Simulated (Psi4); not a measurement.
**AuF (SMILES [F][Au]): SVWN5/def2-TZVPP (core potential)**

What is the energy change on altering one bond length of AuF at SVWN5/def2-TZVPP (core potential)? 

The results are computed with Psi4 1.11.

4 further runs of the same task are left out: 2 that didn't finish, 2 set aside as unsound or not needed. Runs told in other sessions of the task aren't counted.

## Step 1: The structure to begin with

The species is AuF (2 atoms), meant as a singlet with charge 0. SMILES: `[F][Au]`. The coordinates come from a PBE0-D4/def2-TZVP relaxation.

Bond lengths: F1–Au2 1.939 Å.

## Step 2: A single-point energy at SVWN5/def2-TZVPP (core potential)

Input file calc.in:

```
memory 1.6 GB

molecule m {
  0 1
  F      0.839700    -0.327100     0.415300
  Au    -0.810300     0.267000    -0.411300
  units angstrom
  symmetry c1
}

set {
  basis                def2-TZVPP
  puream               true
  e_convergence        1e-09
  d_convergence        1e-08
  scf_type             pk
  dft_radial_points    99
  dft_spherical_points 590
}

energy("scf", dft_functional={"name": "SVWN5", "x_functionals": {"LDA_X": {}}, "c_functionals": {"LDA_C_VWN": {}}})
```

Started as:

```bash
$ psi4 calc.in calc.out -n 1
```

calc.out:

```text
Psi4 1.11 release

   => Loading Basis Set <=

    Name: DEF2-TZVPP
    Role: ORBITAL
    Keyword: BASIS

    !!!  WARNING: ECP capability is in beta. Please check occupations closely.  !!!

         ---------------------------------------------------------
                                   SCF
                              RKS Reference
                        1 Threads,   1525 MiB Core
         ---------------------------------------------------------

  ==> Geometry <==

    Molecular point group: c1
    Full point group: C_inf_v

    Geometry (in Angstrom), charge = 0, multiplicity = 1:

       Center              X                  Y                   Z               Mass
    ------------   -----------------  -----------------  -----------------  -----------------
         F           -0.000000000000     0.000000000000     1.768191614063    18.998403162730
         AU           0.000000000000    -0.000000000000    -0.170550857231   196.966568790000

  Running in c1 symmetry.

  Rotational constants: A = ************  B =      0.25884  C =      0.25884 [cm^-1]
  Rotational constants: A = ************  B =   7759.80216  C =   7759.80216 [MHz]
  Nuclear repulsion =   46.674225362259456

  Charge       = 0
  Multiplicity = 1
  Electrons    = 28
  Nalpha       = 14
  Nbeta        = 14

  ==> Algorithm <==

  SCF Algorithm Type is PK.
  DIIS enabled.
  MOM disabled.
  Fractional occupation disabled.
  Guess Type is SAD.
  Energy threshold   = 1.00e-09
  Density threshold  = 1.00e-08
  Integral threshold = 1.00e-12

  ==> Primary Basis <==

  Basis Set: DEF2-TZVPP
    Blend: DEF2-TZVPP
    Number of shells: 27
    Number of basis functions: 87
    Number of Cartesian functions: 107
    Spherical Harmonics?: true
    Max angular momentum: 4

  Core potential: DEF2-TZVPP
    Number of shells: 4
    Number of ECP primitives: 14
    Number of ECP core electrons: 60
    Max angular momentum: 3

  ==> DFT Potential <==

   => LibXC <=

    Version 7.1.2

   => Composite Functional: SVWN5 <=

    Slater exchange
    Vosko, Wilk & Nusair (VWN5)

    Deriv               =              1
    GGA                 =          FALSE
    Meta                =          FALSE

    Exchange Hybrid     =          FALSE
    MP2 Hybrid          =          FALSE

   => Exchange Functionals <=

    1.0000         XC_LDA_X

   => Correlation Functionals <=

    1.0000     XC_LDA_C_VWN

   => LibXC Density Thresholds  <==

    XC_LDA_C_VWN:  1.00E-15
    XC_LDA_X:  1.00E-15

   => Molecular Quadrature <=

    Radial Scheme          =       TREUTLER
    Pruning Scheme         =           NONE
    Nuclear Scheme         =       TREUTLER

    Blocking Scheme        =         OCTREE
    BS radius alpha        =              1
    Pruning alpha          =              1
    Radial Points          =             99
    Spherical Points       =            590
    Total Points           =         111907
    Total Blocks           =            931
    Max Points             =            256
    Max Functions          =             86
    Weights Tolerance      =       1.00E-15

  ==> Integral Setup <==

  Using in-core PK algorithm.
   Calculation information:
      Number of atoms:                   2
      Number of AO shells:              27
      Number of primitives:             44
      Number of atomic orbitals:       107
      Number of basis functions:        87

      Integral cutoff                 1.00e-12
      Number of threads:                 1

  Performing in-core PK
  Using 14657412 doubles for integral storage.
  We computed 69512 shell quartets total.
  Whereas there are 71631 unique shell quartets.

  ==> DiskJK: Disk-Based J/K Matrices <==

    J tasked:                  Yes
    K tasked:                   No
    wK tasked:                  No
    Memory [MiB]:             1084
    Schwarz Cutoff:          1E-12

  Cached 100.0% of DFT collocation blocks in 0.059 [GiB].

  Minimum eigenvalue in the overlap matrix is 1.3099985956E-02.
  Reciprocal condition number of the overlap matrix is 3.4768899677E-03.
    Using symmetric orthogonalization.

  ==> Pre-Iterations <==

  SCF Guess: Superposition of Atomic Densities via on-the-fly atomic UHF (no occupation information).

   -------------------------
    Irrep   Nso     Nmo
   -------------------------
     A         87      87
   -------------------------
    Total      87      87
   -------------------------

  ==> Iterations <==

                        Total Energy        Delta E     RMS |[F,P]|

   @RKS iter SAD:  -234.28560174398896   -2.34286e+02   0.00000e+00
   @RKS iter   1:  -234.65232654812297   -3.66725e-01   6.21575e-03 DIIS/ADIIS
   @RKS iter   2:  -230.88409370753524    3.76823e+00   3.19304e-02 DIIS/ADIIS
   @RKS iter   3:  -234.68317336538638   -3.79908e+00   5.55043e-03 DIIS/ADIIS
   @RKS iter   4:  -234.75685587666857   -7.36825e-02   6.27806e-04 DIIS/ADIIS
   @RKS iter   5:  -234.75765535409437   -7.99477e-04   3.92908e-04 DIIS/ADIIS
   @RKS iter   6:  -234.75803843683852   -3.83083e-04   1.43500e-04 DIIS/ADIIS
   @RKS iter   7:  -234.75809261380610   -5.41770e-05   2.51173e-05 DIIS
   @RKS iter   8:  -234.75809467187818   -2.05807e-06   1.86099e-06 DIIS
   @RKS iter   9:  -234.75809467947971   -7.60153e-09   3.50507e-07 DIIS
   @RKS iter  10:  -234.75809467986610   -3.86393e-10   4.73440e-08 DIIS
   @RKS iter  11:  -234.75809467987401   -7.90124e-12   7.35608e-09 DIIS
  Energy and wave function converged.

  ==> Post-Iterations <==

   Electrons on quadrature grid:
      Ntotal   =   28.0000009540 ; deviation = 9.540e-07

    Orbital Energies [Eh]
    ---------------------

    Doubly Occupied:

       1A    -24.062044     2A     -4.037979     3A     -2.265660
       4A     -2.244114     5A     -2.244114     6A     -1.007478
       7A     -0.421671     8A     -0.358609     9A     -0.358609
      10A     -0.295641    11A     -0.295641    12A     -0.273494
      13A     -0.271255    14A     -0.271255

    Virtual:

      15A     -0.198721    16A     -0.023869    17A     -0.023869
      18A      0.018776    19A      0.111975    20A      0.248233
      21A      0.260557    22A      0.260557    23A      0.276651
      24A      0.276651    25A      0.466843    26A      0.474485
      27A      0.474485    28A      0.593890    29A      0.631040
      30A      0.631040    31A      0.939797    32A      1.011713
      33A      1.011713    34A      1.016577    35A      1.016577
      36A      1.031899    37A      1.031899    38A      1.118082
      39A      1.352763    40A      1.352763    41A      1.385934
      42A      1.385934    43A      1.435286    44A      1.928811
      45A      1.928812    46A      1.933893    47A      2.106106
      48A      2.106106    49A      2.485915    50A      3.108740
      51A      3.108740    52A      3.164943    53A      3.429227
      54A      3.429227    55A      3.433450    56A      3.433450
      57A      3.526609    58A      3.527602    59A      3.527602
      60A      3.649686    61A      3.948722    62A      3.948722
      63A      3.958787    64A      3.958787    65A      3.970131
      66A      3.970131    67A      3.984441    68A      3.984441
      69A      4.472142    70A      6.767809    71A      6.767816
      72A      6.784151    73A      6.784151    74A      6.810125
      75A      6.810125    76A      6.858595    77A      8.140164
      78A      8.140220    79A      8.262409    80A      8.262409
      81A      8.574575    82A     23.628156    83A     23.628156
      84A     27.804605    85A     43.628469    86A     56.384316
      87A    205.028106

    Final Occupation by Irrep:
              A
    DOCC [    14 ]
    NA   [    14 ]
    NB   [    14 ]

  @RKS Final Energy:  -234.75809467987401

   => Energetics <=

    Nuclear Repulsion Energy =             46.6742253622594561
    One-Electron Energy =                -470.7499491169829753
    Two-Electron Energy =                 211.6676109003233250
    DFT Exchange-Correlation Energy =     -22.3499818254738116
    Empirical Dispersion Energy =           0.0000000000000000
    VV10 Nonlocal Energy =                  0.0000000000000000
    Total Energy =                       -234.7580946798740058

Computation Completed

Properties will be evaluated at   0.000000,   0.000000,   0.000000 [a0]

Properties computed using the SCF density matrix

 Multipole Moments:

 ------------------------------------------------------------------------------------
     Multipole            Electronic (a.u.)      Nuclear  (a.u.)        Total (a.u.)
 ------------------------------------------------------------------------------------

 L = 1.  Multiply by 2.5417464519 to convert [e a0] to [Debye]
 Dipole X            :          0.0000002           -0.0000000            0.0000002
 Dipole Y            :          0.0000006            0.0000000            0.0000006
 Dipole Z            :        -25.3901356           23.9489872           -1.4411484
 Magnitude           :                                                    1.4411484

 ------------------------------------------------------------------------------------

	total time  =          4 seconds =       0.07 minutes

    Psi4 run time: 0:00:04.10
```

Wall time 5.4 s (1 thread of AMD EPYC 7R32 (Zen 2), shared host); peak memory 0.4 GiB.

[end of part 1 of 2]
